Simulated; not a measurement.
# BaC8: from a guess to a relaxed structure, part 2 of 4

Where does this trial cell of BaC8 go when cell and atoms are let free?

DFT PBE, scalar-relativistic, plane waves, PAW.

### 4 Rough relaxation on the coarse mesh

The input, input.yaml:

```yaml
crystal:
  lattice:
    - [4.91091008, 0.0, 0.0]
    - [-2.45545504, 4.25297289, 0.0]
    - [0.0, 0.0, 6.13721302]
  atoms:
    - { symbol: Ba, position: [0.0, 0.0, 0.0] }
    - { symbol: C, position: [0.59788424, 0.0, 0.5] }
    - { symbol: C, position: [0.0, 0.59788424, 0.5] }
    - { symbol: C, position: [0.40211576, 0.40211576, 0.5] }
    - { symbol: C, position: [0.33333333, 0.66666667, 0.32925374] }
    - { symbol: C, position: [0.33333333, 0.66666667, 0.67074626] }
    - { symbol: C, position: [0.66666667, 0.33333333, 0.67074626] }
    - { symbol: C, position: [0.66666667, 0.33333333, 0.32925374] }
    - { symbol: C, position: [0.0, 0.0, 0.5] }
basis:
  ecutwfc: 420
kpoints:
  mp_grid: { grid: [6, 6, 4] }
hamiltonian:
  xc: pbe
scf:
  occupations: { method: gaussian, width: 0.1 }
  lower_state_search: "off"
output:
  forces: true
  stress: true
  eigenvalues: true
relax:
  adjacent_minimum: "off"
  f_tol: 0.04
  max_steps: 70
  cell: { stress_tol: 0.4 }
```

Command:

```
$ dft run input.yaml --threads 1 --pin off --max-ram 2560MiB --backend cpu --events-out ev --progress --plain --runs-dir out
```

The log of the run:

```text
Warning: RAYON_NUM_THREADS=1 ignored (pool sized by the plan → 1); use --threads N
Engine: dft, aarch64-unknown-linux-gnu
Pseudopotentials: kind: paw
Pseudopotential: Ba, paw, valence charge 10, recommended cutoff 420 eV (normal), Ba.paw
Pseudopotential: C, paw, valence charge 4, recommended cutoff 420 eV (normal), C.paw
Functional definition: PBE
  parameter kappa = 0.804
  parameter beta = 0.06672455060314922
  exchange = pbe_x(kappa = kappa, mu = beta*pi^2/3)
  correlation = pbe_c(beta = beta)
Crystal: 9 atoms, lattice volume = 128.182 Å³
Basis set: ecut = 420 eV, 2463 PW (Γ), exchange–correlation on 72×72×90 points (8 copies of the dense FFT grid, shifted against one another)
Bands: 30, of which v1, the nominal top of the filled ones, is band 21 counted from 1 (20 counted from 0)
Symmetry: 12 space group operations
Space group: P-62m (ITA 189), of the structure as read, at distance tolerance 5.0e-5 Å
k-points: 21 of 144 (time reversal used)
Non-local potential: Ba, projectors of the file, l = 0: 3, l = 1: 2, l = 2: 2, l = 3: 2
Non-local potential: C, projectors of the file, l = 0: 2, l = 1: 2, l = 2: 1
PAW form: soft (Blöchl's): semilocal exchange-correlation on the pseudo side does not see the compensation charge
PAW one-centre angular grid: Ba, 194 points (default); XC on 64 Gauss nodes
PAW one-centre angular grid: C, 110 points (default); XC on 64 Gauss nodes
Initial density: superposition of atomic densities (neutral atoms: chi_scale 0, normalization atom), corrected by the library's trained network
Initial wavefunctions: pseudopotential atomic-orbital guess
Functional: x = pbe(κ = 0.804, μ = 0.2195149727645171), c = pbe(β = 0.06672455060314922)
SCF iter   1: F=—  HF=-7936.910887 eV  |F-HF|=—  |Δ(HF+E_count)|=         —  Δρ=1.58e-2  dr2=4.57e-1  ethr=1.77e-3  ⟨swp⟩=9.5  Hψ=3552  notcnv=0
preconditioner: auto → Kerker (q_TF=auto, 2.265 Å⁻¹)  [metal: Δε(μ)=0.078 eV  Ē_g=10.314 eV  σ=0.100 eV  W_gap=0.39  n_scr=22 (ndim 8)  ℏωp=20.7 eV  f_vac=0.004  D(μ)=2.32/eV (n_scr^D=20)]
SCF iter   2: F=—  HF=-7936.866552 eV  |F-HF|=—  |Δ(HF+E_count)|=   4.43e-2  Δρ=5.11e-3  dr2=5.69e-2  ethr=1.09e-3  ⟨swp⟩=1.1  Hψ=801  notcnv=0  defer=4
SCF iter   3: F=—  HF=-7936.861339 eV  |F-HF|=—  |Δ(HF+E_count)|=   5.21e-3  Δρ=1.67e-3  dr2=4.89e-3  ethr=1.35e-4  ⟨swp⟩=1.2  Hψ=574  notcnv=0  defer=4
SCF iter   4: F=—  HF=-7936.861356 eV  |F-HF|=—  |Δ(HF+E_count)|=   1.75e-5  Δρ=7.99e-4  dr2=1.12e-3  ethr=1.16e-5  ⟨swp⟩=2.0  Hψ=925  notcnv=0  defer=4
SCF iter   5: F=—  HF=-7936.861190 eV  |F-HF|=—  |Δ(HF+E_count)|=   1.66e-4  Δρ=2.85e-4  dr2=1.55e-4  ethr=2.66e-6  ⟨swp⟩=2.3  Hψ=916  notcnv=0  defer=4
SCF iter   6: F=—  HF=-7936.861190 eV  |F-HF|=—  |Δ(HF+E_count)|=   5.72e-9  Δρ=1.22e-4  dr2=2.15e-5  ethr=3.68e-7  ⟨swp⟩=2.0  Hψ=954  notcnv=0  defer=4
SCF iter   7: F=—  HF=-7936.861193 eV  |F-HF|=—  |Δ(HF+E_count)|=   2.71e-6  Δρ=2.09e-5  dr2=1.39e-6  ethr=5.13e-8  ⟨swp⟩=2.1  Hψ=945  notcnv=0  defer=23
SCF iter   8: F=—  HF=-7936.861194 eV  |F-HF|=—  |Δ(HF+E_count)|=   8.37e-7  Δρ=6.38e-6  dr2=2.89e-7  ethr=3.30e-9  ⟨swp⟩=2.0  Hψ=931  notcnv=0  defer=25
SCF iter   9: F=-7936.861194 eV  HF=-7936.861194 eV  |F-HF|=1.45e-8  |Δ(HF+E_count)|=  4.37e-10  Δρ=2.48e-6  dr2=2.67e-8  ethr=2.38e-10  ⟨swp⟩=10.3  Hψ=2875  notcnv=0
SCF 1 converged in 9 iterations: F = -7936.861194 eV  dr2 = 2.67e-8
relax step   1: F+E_penalty+E_count = -7936.86119356 eV  Δ(F+E_penalty+E_count) = +0.000e0 eV  max|allowed force component| = 3.895e0 eV/Å  Δτ_max = 0.0000 Å  P = -29.514 GPa  Ω = 128.182 Å³  (9 SCF iters, dr2 threshold 1.00e-7 eV, accepted)
Crystal: 9 atoms, lattice volume = 112.398 Å³
Basis set: ecut = 420 eV, 2197 PW (Γ), exchange–correlation on 72×72×90 points (8 copies of the dense FFT grid, shifted against one another)
Initial density: handed on by an earlier stage of this run
Initial wavefunctions: those handed on with the density
iter 1 solved again at ethr=9.46e-4 eV; its pass at ethr=3.10e-3 eV (dr2=3.97e-1 eV) is discarded
SCF iter   1: F=—  HF=-7941.922430 eV  |F-HF|=—  |Δ(HF+E_count)|=         —  Δρ=2.03e-2  dr2=3.97e-1  ethr=9.46e-4  ⟨swp⟩=1.2  Hψ=4029  notcnv=0
preconditioner: auto → Kerker (q_TF=auto, 2.315 Å⁻¹)  [metal: Δε(μ)=0.056 eV  Ē_g=11.492 eV  σ=0.100 eV  W_gap=0.31  n_scr=22 (ndim 8)  ℏωp=22.2 eV  f_vac=0.000  D(μ)=2.92/eV (n_scr^D=22)]
SCF iter   2: F=—  HF=-7941.847341 eV  |F-HF|=—  |Δ(HF+E_count)|=   7.51e-2  Δρ=1.02e-2  dr2=1.13e-1  ethr=9.45e-4  ⟨swp⟩=2.2  Hψ=1037  notcnv=0  defer=1
SCF iter   3: F=—  HF=-7941.823644 eV  |F-HF|=—  |Δ(HF+E_count)|=   2.37e-2  Δρ=3.75e-3  dr2=2.98e-2  ethr=2.69e-4  ⟨swp⟩=2.5  Hψ=1069  notcnv=0  defer=1
SCF iter   4: F=—  HF=-7941.818374 eV  |F-HF|=—  |Δ(HF+E_count)|=   5.27e-3  Δρ=1.19e-3  dr2=6.22e-3  ethr=7.10e-5  ⟨swp⟩=2.2  Hψ=868  notcnv=0  defer=1
SCF iter   5: F=—  HF=-7941.817146 eV  |F-HF|=—  |Δ(HF+E_count)|=   1.23e-3  Δρ=6.49e-4  dr2=6.94e-4  ethr=1.48e-5  ⟨swp⟩=2.5  Hψ=954  notcnv=0  defer=1
SCF iter   6: F=—  HF=-7941.817017 eV  |F-HF|=—  |Δ(HF+E_count)|=   1.29e-4  Δρ=2.07e-4  dr2=6.27e-5  ethr=1.65e-6  ⟨swp⟩=2.6  Hψ=987  notcnv=0  defer=2
SCF iter   7: F=—  HF=-7941.817032 eV  |F-HF|=—  |Δ(HF+E_count)|=   1.51e-5  Δρ=4.39e-5  dr2=3.15e-6  ethr=1.49e-7  ⟨swp⟩=2.2  Hψ=968  notcnv=0  defer=2
SCF iter   8: F=-7941.817035 eV  HF=-7941.817035 eV  |F-HF|=1.36e-7  |Δ(HF+E_count)|=   2.80e-6  Δρ=1.09e-5  dr2=2.40e-7  ethr=2.14e-9  ⟨swp⟩=9.5  Hψ=3241  notcnv=0
SCF 2 converged in 8 iterations: F = -7941.817035 eV  dr2 = 2.40e-7
relax step   2: F+E_penalty+E_count = -7941.81703541 eV  Δ(F+E_penalty+E_count) = -4.956e0 eV  max|allowed force component| = 2.964e0 eV/Å  Δτ_max = 0.1441 Å  P = -26.221 GPa  Ω = 112.398 Å³  energy of the carried Pulay correction = +2.913e-2 eV  (8 SCF iters, dr2 threshold 9.00e-7 eV, accepted)
Crystal: 9 atoms, lattice volume = 98.617 Å³
Basis set: ecut = 420 eV, 1945 PW (Γ), exchange–correlation on 72×72×90 points (8 copies of the dense FFT grid, shifted against one another)
iter 1 solved again at ethr=1.89e-3 eV; its pass at ethr=3.10e-3 eV (dr2=7.96e-1 eV) is discarded
SCF iter   1: F=—  HF=-7945.406377 eV  |F-HF|=—  |Δ(HF+E_count)|=         —  Δρ=3.29e-2  dr2=8.01e-1  ethr=1.89e-3  ⟨swp⟩=1.3  Hψ=4332  notcnv=0
preconditioner: auto → Kerker (q_TF=auto, 2.367 Å⁻¹)  [metal: Δε(μ)=0.041 eV  Ē_g=12.925 eV  σ=0.100 eV  W_gap=0.23  n_scr=22 (ndim 8)  ℏωp=23.6 eV  f_vac=0.000  D(μ)=2.65/eV (n_scr^D=22)]
SCF iter   2: F=—  HF=-7945.223488 eV  |F-HF|=—  |Δ(HF+E_count)|=   1.83e-1  Δρ=1.63e-2  dr2=1.93e-1  ethr=1.89e-3  ⟨swp⟩=2.0  Hψ=1014  notcnv=0
SCF iter   3: F=—  HF=-7945.169740 eV  |F-HF|=—  |Δ(HF+E_count)|=   5.37e-2  Δρ=3.68e-3  dr2=2.12e-2  ethr=4.58e-4  ⟨swp⟩=2.3  Hψ=1106  notcnv=0  defer=8
SCF iter   4: F=—  HF=-7945.167071 eV  |F-HF|=—  |Δ(HF+E_count)|=   2.67e-3  Δρ=1.19e-3  dr2=4.35e-3  ethr=5.04e-5  ⟨swp⟩=2.5  Hψ=1043  notcnv=0  defer=9
SCF iter   5: F=—  HF=-7945.166476 eV  |F-HF|=—  |Δ(HF+E_count)|=   5.95e-4  Δρ=2.94e-4  dr2=1.88e-4  ethr=1.03e-5  ⟨swp⟩=2.4  Hψ=888  notcnv=0  defer=9
SCF iter   6: F=—  HF=-7945.166449 eV  |F-HF|=—  |Δ(HF+E_count)|=   2.63e-5  Δρ=1.13e-4  dr2=2.23e-5  ethr=4.47e-7  ⟨swp⟩=2.0  Hψ=941  notcnv=0  defer=10
SCF iter   7: F=—  HF=-7945.166450 eV  |F-HF|=—  |Δ(HF+E_count)|=   6.74e-7  Δρ=4.06e-5  dr2=2.35e-6  ethr=5.32e-8  ⟨swp⟩=2.6  Hψ=966  notcnv=0  defer=10
SCF iter   8: F=-7945.166451 eV  HF=-7945.166451 eV  |F-HF|=3.31e-8  |Δ(HF+E_count)|=   1.04e-6  Δρ=9.00e-6  dr2=1.13e-7  ethr=2.14e-9  ⟨swp⟩=10.0  Hψ=3166  notcnv=0
SCF 3 converged in 8 iterations: F = -7945.166451 eV  dr2 = 1.13e-7
relax step   3: F+E_penalty+E_count = -7945.16645103 eV  Δ(F+E_penalty+E_count) = -3.349e0 eV  max|allowed force component| = 2.939e-1 eV/Å  Δτ_max = 0.1814 Å  P = -10.954 GPa  Ω = 98.617 Å³  energy of the carried Pulay correction = +5.790e-2 eV  (8 SCF iters, dr2 threshold 9.00e-7 eV, accepted)
[... 12 lines left out ...]
relax step   4: F+E_penalty+E_count = -7945.34914310 eV  Δ(F+E_penalty+E_count) = -1.827e-1 eV  max|allowed force component| = 2.004e-1 eV/Å  Δτ_max = 0.0454 Å  P = +8.468 GPa  Ω = 86.209 Å³  energy of the carried Pulay correction = +8.697e-2 eV  (6 SCF iters, dr2 threshold 9.00e-7 eV, accepted)
[... 12 lines left out ...]
relax step   5: F+E_penalty+E_count = -7945.45963696 eV  Δ(F+E_penalty+E_count) = -1.105e-1 eV  max|allowed force component| = 3.997e-2 eV/Å  Δτ_max = 0.0115 Å  P = -0.943 GPa  Ω = 90.217 Å³  energy of the carried Pulay correction = +7.722e-2 eV  (7 SCF iters, dr2 threshold 9.00e-7 eV, accepted)
[... 10 lines left out ...]
relax step   6: F+E_penalty+E_count = -7945.45815067 eV  Δ(F+E_penalty+E_count) = +1.486e-3 eV  max|allowed force component| = 6.468e-2 eV/Å  Δτ_max = 0.0161 Å  P = -0.432 GPa  Ω = 91.106 Å³  energy of the carried Pulay correction = +7.510e-2 eV  (6 SCF iters, dr2 threshold 9.00e-7 eV, accepted)
[... 11 lines left out ...]
relax step   7: F+E_penalty+E_count = -7945.46274899 eV  Δ(F+E_penalty+E_count) = -4.598e-3 eV  max|allowed force component| = 2.180e-1 eV/Å  Δτ_max = 0.0149 Å  P = -0.453 GPa  Ω = 90.273 Å³  energy of the carried Pulay correction = +7.708e-2 eV  (6 SCF iters, dr2 threshold 9.00e-7 eV, accepted)
[... 8 lines left out ...]
relax step   8: F+E_penalty+E_count = -7945.46585199 eV  Δ(F+E_penalty+E_count) = -3.103e-3 eV  max|allowed force component| = 3.988e-3 eV/Å  Δτ_max = 0.0060 Å  P = -0.012 GPa  Ω = 90.245 Å³  energy of the carried Pulay correction = +7.715e-2 eV  (4 SCF iters, dr2 threshold 9.00e-7 eV, accepted)
Basis set: ecut = 420 eV, 1765 PW (Γ), exchange–correlation on 60×60×80 points (8 copies of the dense FFT grid, shifted against one another)
Initial wavefunctions: pseudopotential atomic-orbital guess (no wavefunctions were taken with the density)
iter 1 solved again at ethr=1.17e-6 eV; its pass at ethr=3.10e-3 eV (dr2=4.90e-4 eV) is discarded
SCF iter   1: F=—  HF=-7945.438569 eV  |F-HF|=—  |Δ(HF+E_count)|=         —  Δρ=7.46e-4  dr2=6.90e-5  ethr=1.17e-6  ⟨swp⟩=3.0  Hψ=5123  notcnv=0
preconditioner: auto → Kerker (q_TF=auto, 2.402 Å⁻¹)  [metal: Δε(μ)=0.081 eV  Ē_g=13.491 eV  σ=0.100 eV  W_gap=0.38  n_scr=22 (ndim 8)  ℏωp=24.7 eV  f_vac=0.000  D(μ)=3.11/eV (n_scr^D=22)]
SCF iter   2: F=—  HF=-7945.438701 eV  |F-HF|=—  |Δ(HF+E_count)|=   1.33e-4  Δρ=3.99e-4  dr2=1.87e-5  ethr=1.64e-7  ⟨swp⟩=2.1  Hψ=1040  notcnv=0
SCF iter   3: F=—  HF=-7945.438755 eV  |F-HF|=—  |Δ(HF+E_count)|=   5.35e-5  Δρ=1.77e-5  dr2=1.77e-7  ethr=4.45e-8  ⟨swp⟩=2.0  Hψ=1056  notcnv=0
SCF iter   4: F=—  HF=-7945.438753 eV  |F-HF|=—  |Δ(HF+E_count)|=   1.83e-6  Δρ=2.97e-6  dr2=2.11e-8  ethr=4.21e-10  ⟨swp⟩=2.1  Hψ=908  notcnv=0
SCF iter   5: F=-7945.438753 eV  HF=-7945.438753 eV  |F-HF|=2.28e-9  |Δ(HF+E_count)|=   1.36e-9  Δρ=1.74e-6  dr2=5.48e-9  ethr=1.37e-11  ⟨swp⟩=7.0  Hψ=2667  notcnv=0
SCF 9 converged in 5 iterations: F = -7945.438753 eV  dr2 = 5.48e-9
relax step   9: F+E_penalty+E_count = -7945.43875314 eV  Δ(F+E_penalty+E_count) = +2.710e-2 eV  max|allowed force component| = 1.950e-3 eV/Å  Δτ_max = 0.0000 Å  P = -0.366 GPa  Ω = 90.245 Å³  stress off target by 3.79e-1 GPa  SCF on the basis re-selected at this cell (its energy is not comparable with the rows above)  (5 SCF iters)
basis re-selected at this cell: Δ(F+E_penalty+E_count) = +2.710e-2 eV, ΔP = -0.354 GPa vs the last step (what re-selecting the basis moved, of the pressure what is left beyond the Pulay correction that the steps carried, after the strain that the cell walked since its last selection, with what the two solves' SCF thresholds leave and, on support functions, any second-order correction that the steps lacked; it is no measure of the basis error at this ecutwfc). The dense FFT grid was sized anew with the basis: this SCF ran on 30×30×40 points, the steps before it on 36×36×45, so part of this shift can come from that change (see relax.cell in the input reference). This SCF's stress stands 3.79e-1 GPa from its target on what of the cell is left free (relax.cell.stress_tol is 4.00e-1 GPa) and its largest allowed force component is 1.95e-3 eV/Å (relax.f_tol is 4.00e-2 eV/Å): within both
SCF converged after 5 iterations
Free energy (F): -7945.438753 eV
Harris-Foulkes:  -7945.438753 eV  (|F-HF|=2.28e-9)
Internal energy: -7945.423183 eV  (E = F + TS)
E sigma→0 (E₀):  -7945.430968 eV
Entropy (-TS):   -0.015570 eV (-1.730 meV/atom)
Fermi energy:    11.897057 eV
--- Per-component energies (eV) ---
  E_band       = 32.115553
  E_kinetic    = 880.141572
  E_local      = -1405.603624  (includes V_loc(G=0)·N_el)
  E_nonlocal   = 272.203100
  E_hartree    = 491.276789
  E_xc         = -553.237853
  E_vxc        = -613.286277  (∫ρ·V_xc dr)
  E_paw        = -6015.546736  (= ΣΔE_a)
  E_vpaw       = -83.891066  (= ΣTr[D̂ρ^β])
  E_aug_tail   = 0.000052  (compensation charges beyond the density's cutoff)
  E_ewald      = -1614.656482
  E_smearing   = -0.015570  (= −TS)
  E_closure    = -0.000000  (closes the sum)
  Σ components = -7945.438753   (vs F -7945.438753, Δ=0.00e0)
--- Forces (eV/Å), atoms counted from 1 ---
  atom   1  Ba    -0.00000000    -0.00000000     0.00000000
  atom   2  C      0.00095322     0.00000000     0.00000000
  atom   3  C     -0.00047661     0.00082551     0.00000000
  atom   4  C     -0.00047661    -0.00082551     0.00000000
  atom   5  C      0.00000000    -0.00000000     0.00194970
  atom   6  C     -0.00000000    -0.00000000    -0.00194970
  atom   7  C     -0.00000000     0.00000000    -0.00194970
  atom   8  C     -0.00000000     0.00000000     0.00194970
  atom   9  C      0.00000000    -0.00000000    -0.00000000
  max |Σ_I F_I| component: 1.06e-16 eV/Å
--- Stress (GPa, compression-positive) ---
       -0.359582       0.000000      -0.000000
        0.000000      -0.359582      -0.000000
       -0.000000      -0.000000      -0.379309
  P = ⅓ Tr σ = -0.3662 GPa (-3.662 kbar)
--- Band table (eV; the first three rows and the last of 21) ---
  k-point 0: bands = ["-16.5504", "-10.8874", "-5.7191", "-3.1235", "-3.0728", "-2.8294", "-2.8294", "-1.5284", "-1.5284", "0.0158", "0.0158", "0.3902", "5.0366", "5.0366", "5.3494", "5.3751", "7.5459", "7.5459", "8.7556", "8.8842", "10.3510", "10.3510", "13.7197", "13.7197", "14.1162", "14.3283", "16.3304", "16.3304", "17.2632", "17.4215"]
  k-point 1: bands = ["-16.5435", "-10.9316", "-5.7180", "-3.4756", "-2.7812", "-2.7812", "-2.3005", "-1.5613", "-1.5613", "-0.1150", "-0.0462", "-0.0462", "5.0528", "5.0528", "5.2749", "5.9410", "7.5406", "7.5406", "8.1650", "9.0216", "10.5268", "10.5268", "12.7343", "14.2539", "14.2539", "15.6151", "15.8614", "15.8614", "17.0148", "17.2000"]
  k-point 2: bands = ["-16.5366", "-10.9750", "-5.7168", "-3.5690", "-2.7284", "-2.7284", "-1.6001", "-1.6001", "-1.2355", "-1.1396", "-0.1054", "-0.1054", "5.0644", "5.0644", "5.1838", "6.6413", "7.5366", "7.5366", "7.5483", "9.2964", "10.7521", "10.7521", "11.6545", "15.0354", "15.0354", "15.2797", "15.2797", "16.3282", "16.7723", "17.0170"]
  k-point 20: bands = ["-16.4838", "-8.8718", "-8.8718", "-6.8816", "-2.2114", "-2.2114", "-1.3367", "-0.2492", "-0.2492", "0.5503", "1.3120", "1.3120", "2.9436", "4.7455", "4.7455", "5.0320", "7.3064", "7.3064", "9.0051", "9.0051", "9.7720", "13.7138", "13.7138", "13.7538", "14.6618", "14.6618", "15.2523", "16.4306", "16.4306", "16.9077"]
--- Relaxed structure (8 steps of the walk, 8 accepted, 1 SCFs on fresh bases) ---
  F+E_penalty+E_count = -7945.43875314 eV   max|allowed force component| = 1.950e-3 eV/Å   (the final SCF, on the basis selected at the relaxed cell)
  cell:  # Å, volume = 90.2445 Å³
    - [4.339003781098516, -3.1263861606704956e-35, 1.9500429051549695e-17]
    - [-2.169501890549258, 3.7576875015480486, -9.750214525774847e-18]
    - [2.4369879523459107e-17, 5.079198516162075e-34, 5.534903831453988]
  atoms:
    - { symbol: Ba, position: [2.242571019121563e-18, -7.25128734126656e-19, 3.140628364343573e-20] }
    - { symbol: C, position: [0.6618790096753024, -7.251287341266534e-19, 0.5] }
    - { symbol: C, position: [-5.831938565013743e-17, 0.6618790096753023, 0.5] }
    - { symbol: C, position: [0.3381209903246975, 0.3381209903246975, 0.5] }
    - { symbol: C, position: [0.3333333333333333, 0.6666666666666666, 0.3496883986446119] }
    - { symbol: C, position: [0.3333333333333333, 0.6666666666666666, 0.6503116013553882] }
    - { symbol: C, position: [0.6666666666666666, 0.3333333333333333, 0.6503116013553882] }
    - { symbol: C, position: [0.6666666666666666, 0.3333333333333333, 0.3496883986446119] }
    - { symbol: C, position: [2.2425710191215664e-18, -7.251287341266535e-19, 0.5] }
```

Run time: 89 s. Hardware: 1 thread of Arm Neoverse V1, shared host; peak memory 0.44 GiB.

Relaxation path:

| step | energy from step 1 (eV/cell) | largest force component (eV/Å) | pressure (GPa) | volume (Å³) |
| --- | --- | --- | --- | --- |
| 1 | 0.0000 | 3.8955 | -29.51 | 128.18 |
| 2 | -4.9558 | 2.9639 | -26.22 | 112.40 |
| 3 | -8.3053 | 0.2939 | -10.95 | 98.62 |
| 4 | -8.4879 | 0.2004 | 8.47 | 86.21 |
| 5 | -8.5984 | 0.0400 | -0.94 | 90.22 |
| 6 | -8.5970 | 0.0647 | -0.43 | 91.11 |
| 7 | -8.6016 | 0.2180 | -0.45 | 90.27 |
| 8 | -8.6047 | 0.0040 | -0.01 | 90.24 |
| 9 | -8.5776 | 0.0019 | -0.37 | 90.24 |

Step 1 is the start. Step 9 repeats the geometry before it on a plane-wave basis chosen anew for that cell, so its energy need not be comparable with the rows above.

|  | before | after | change |
| --- | --- | --- | --- |
| a (Å) | 4.911 | 4.339 | -11.6 % |
| b (Å) | 4.911 | 4.339 | -11.6 % |
| c (Å) | 6.137 | 5.535 | -9.8 % |
| volume (Å³/atom) | 14.24 | 10.03 | -29.6 % |
| shortest distance (Å) | 1.827 | 1.467 | -19.7 % |
| space group (0.01 Å) | P-62m | P-62m | same |

Forces and stress were held to the start's 12 operations: a distortion of lower symmetry was not tested.

### 5 Spin check on a coarse mesh

The input, input.yaml:

```yaml
crystal:
  lattice:
    - [4.3390037811, 0.0, 0.0]
    - [-2.1695018905, 3.7576875015, 0.0]
    - [0.0, 0.0, 5.5349038315]
  atoms:
    - { symbol: Ba, position: [0.0, 0.0, 0.0] }
    - { symbol: C, position: [0.6618790097, 0.0, 0.5], spin: 1.0 }
    - { symbol: C, position: [0.0, 0.6618790097, 0.5], spin: 1.0 }
    - { symbol: C, position: [0.3381209903, 0.3381209903, 0.5], spin: 1.0 }
    - { symbol: C, position: [0.3333333333, 0.6666666667, 0.3496883986], spin: 1.0 }
    - { symbol: C, position: [0.3333333333, 0.6666666667, 0.6503116014], spin: 1.0 }
    - { symbol: C, position: [0.6666666667, 0.3333333333, 0.6503116014], spin: 1.0 }
    - { symbol: C, position: [0.6666666667, 0.3333333333, 0.3496883986], spin: 1.0 }
    - { symbol: C, position: [0.0, 0.0, 0.5], spin: 1.0 }
basis:
  ecutwfc: 420
kpoints:
  mp_grid: { grid: [6, 6, 4] }
hamiltonian:
  xc: pbe
scf:
  occupations: { method: gaussian, width: 0.1 }
  lower_state_search: "off"
output:
  forces: true
  stress: true
  eigenvalues: true
  populations: true
magnetization:
  spin_polarized: true
```

Command:

```
$ dft run input.yaml --threads 1 --pin off --max-ram 2560MiB --backend cpu --events-out ev --progress --plain --runs-dir out
```

The log of the run (excerpt; [...] marks lines left out):

```text
[...]
SCF converged after 16 iterations
Magnetization: 0.0000 μB (21.0000 up, 21.0000 down)
Absolute magnetization: 0.0000 μB (∫|ρ↑−ρ↓|, with the PAW one-centre terms)
Spin contamination: 0.0000 ħ² per cell (⟨S²⟩ above its minimum at these occupations)
[...]
Free energy (F): -7945.438753 eV
[...]
E sigma→0 (E₀):  -7945.430968 eV
Entropy (-TS):   -0.015570 eV (-1.730 meV/atom)
Fermi energy:    11.897079 eV
[...]
--- Band table (eV; the first three rows and the last of 42) ---
[...]
--- Löwdin populations: 9 sites ---
  site symbol       q [e]    m [muB]
     0     Ba      8.2410    -0.0000
     1      C      3.9444    -0.0000
     2      C      3.9444    -0.0000
     3      C      3.9444    -0.0000
     4      C      4.2740     0.0000
     5      C      4.2740     0.0000
     6      C      4.2740     0.0000
     7      C      4.2740     0.0000
     8      C      4.2962     0.0000
  spilling = 0.012703 (of n_electrons = 42.000000)
```

Wall time 28 s (1 thread of Arm Neoverse V1, shared host); peak memory 0.42 GiB.

Per atom:

```
atom  Löwdin electrons
 Ba1              8.24
  C2              3.94
  C3              3.94
  C4              3.94
  C5              4.27
  C6              4.27
  C7              4.27
  C8              4.27
  C9              4.30
```

The Löwdin counts miss 0.53 of the 42 electrons, which the atomic orbitals do not span, so they are no charges.

The same cell is solved with trial moments on C. The largest site moment that stays is 0.00 μB and the cell's total 0.00 μB. The workflow keeps spin only above 0.25 μB on a site, so the next run goes without spin.

(Continued in part 3 of 4.)
